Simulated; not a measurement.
# C2HCl3Si: single point in a Gaussian basis, by script

Wanted for C2HCl3Si: a single point in a Gaussian basis.

Computed with the Python package of the program. Level of theory: PBE0+D3(BJ)/6-31G.

### 1 The structure

Bond lengths: C1–C2 1.269 Å, C2–Si3 1.883 Å, Si3–Cl4 1.943 Å, Si3–Cl5 2.050 Å, Si3–Cl6 2.048 Å, C1–H7 1.018 Å. Angles: C1–C2–Si3 179.4°, C2–C1–H7 179.0°, C2–Si3–Cl4 111.4°, C2–Si3–Cl5 110.6°, C2–Si3–Cl6 111.0°, Cl4–Si3–Cl5 107.2°, Cl4–Si3–Cl6 109.4°, Cl5–Si3–Cl6 107.0°.

No structure file is read: the coordinates are typed or built in the script.

### 2 The code

File c2hcl3si_energy.py:

```python
"""Single point of C2HCl3Si."""

import warnings

import dft as az
from ase import Atoms

warnings.simplefilter("ignore", az.DeckWarning)

atoms = Atoms(["C", "C", "Si", "Cl", "Cl", "Cl", "H"], positions=[
    [1.4316, -1.4713, 0.662],
    [0.5807, -0.6137, 0.274],
    [-0.6825, 0.6511, -0.3191],
    [-2.2591, -0.2136, -1.0565],
    [0.1128, 1.8272, -1.7974],
    [-1.2411, 1.9005, 1.2039],
    [2.1188, -2.1482, 0.9874],
])
system = az.Crystal.molecule_from_ase(atoms)

job = system.calculation()
job = job.basis(gaussian="6-31G").functional("pbe0", dispersion="d3bj")
r = job.session().plan(threads=1).execute().report

print(f"E = {r['free_energy_ev']:.6f} eV = {r['free_energy_ev'] / 27.211386246:.7f} Ha")
print("converged:", r["converged"], " doubts:", r["published_state_doubts"] or "none")
```

### 3 Launch

The run is started by

```bash
> python c2hcl3si_energy.py
```

The log of the run:

```text
E = -47513.819903 eV = -1746.1006754 Ha
converged: True  doubts: none
```

Run time: 4.3 s. Hardware: 1 thread of Intel Xeon Platinum 8259CL at 2.50GHz (Skylake/Cascade Lake), shared host; peak memory 0.24 GiB.

Lines on the test bed's own set-up are left out of the output.

A comment line of the script is reworded here; the code is as run.

### 4 What the engine kept of the run

From the engine's report, whether the script printed it or not:

```csv
item,value
SCF cycles in all,16
orbitals,72
total energy (eV),-47513.81990
```

### 5 Again, from the shell

The engine's input of that run, saved to a file, gives the whole log.

File input.yaml:

```yaml
crystal:
  periodic: [false, false, false]
  atoms:
    - { symbol: C, position_ang: [1.4316, -1.4713, 0.662] }
    - { symbol: C, position_ang: [0.5807, -0.6137, 0.274] }
    - { symbol: Si, position_ang: [-0.6825, 0.6511, -0.3191] }
    - { symbol: Cl, position_ang: [-2.2591, -0.2136, -1.0565] }
    - { symbol: Cl, position_ang: [0.1128, 1.8272, -1.7974] }
    - { symbol: Cl, position_ang: [-1.2411, 1.9005, 1.2039] }
    - { symbol: H, position_ang: [2.1188, -2.1482, 0.9874] }
basis:
  gaussian: { orbitals: "6-31G" }
hamiltonian:
  xc: pbe0
  dispersion: d3bj
```

The run is started by

```bash
> dft run input.yaml --threads 1 --pin off --max-ram 4096MiB --backend cpu --events-out ev --progress --plain --runs-dir out
```

The log of the run:

```text
Warning: RAYON_NUM_THREADS=1 ignored (pool sized by the plan → 1); use --threads N
Engine: dft, x86_64-unknown-linux-gnu
Functional definition: PBE0
  parameter a = 0.25
  parameter kappa = 0.804
  parameter beta = 0.06672455060314922
  exchange = (1 - a)*pbe_x(kappa = kappa, mu = beta*pi^2/3) + a*exact_x
  correlation = pbe_c(beta = beta)
846 factors; integrals over basis functions are off by at most 2.1e-4 eV
mean field evaluation 1: about -47510.3521 eV, gradient 3.1e1 eV
mean field evaluation 2: about -47510.2713 eV, gradient 3.2e1 eV
mean field evaluation 4: about -47513.4230 eV, gradient 1.9e0 eV
mean field evaluation 8: about -47513.5708 eV, gradient 2.5e-1 eV
mean field evaluation 16: about -47513.5710 eV, gradient 6.1e-5 eV
mean field -47513.57104274 eV, -1746.0915299654 hartree, gradient 6.1e-5 eV, S^2 0.000000; 0 other end points of the search recorded, 0 dependent functions left out
reference -47513.57106801 eV, -1746.0915308941 hartree; 39, 39 occupied and 33, 33 virtual orbitals, 846 factors
Total energy: -47513.81990311 eV, -1746.1006754155 hartree
```

Run time: 3.5 s. Hardware: 1 thread of Intel Xeon Platinum 8259CL at 2.50GHz (Skylake/Cascade Lake), shared host; peak memory 0.18 GiB.

Script and command line differ by 0.000 meV in the energy.

### 6 Results

| quantity | value |
| --- | --- |
| total energy | -47513.8199 eV |

What this shows: The run converged in 16 cycles with 72 orbitals. The geometry is a force-field or estimated start, not a minimum of this method, and the basis set is short of its limit.
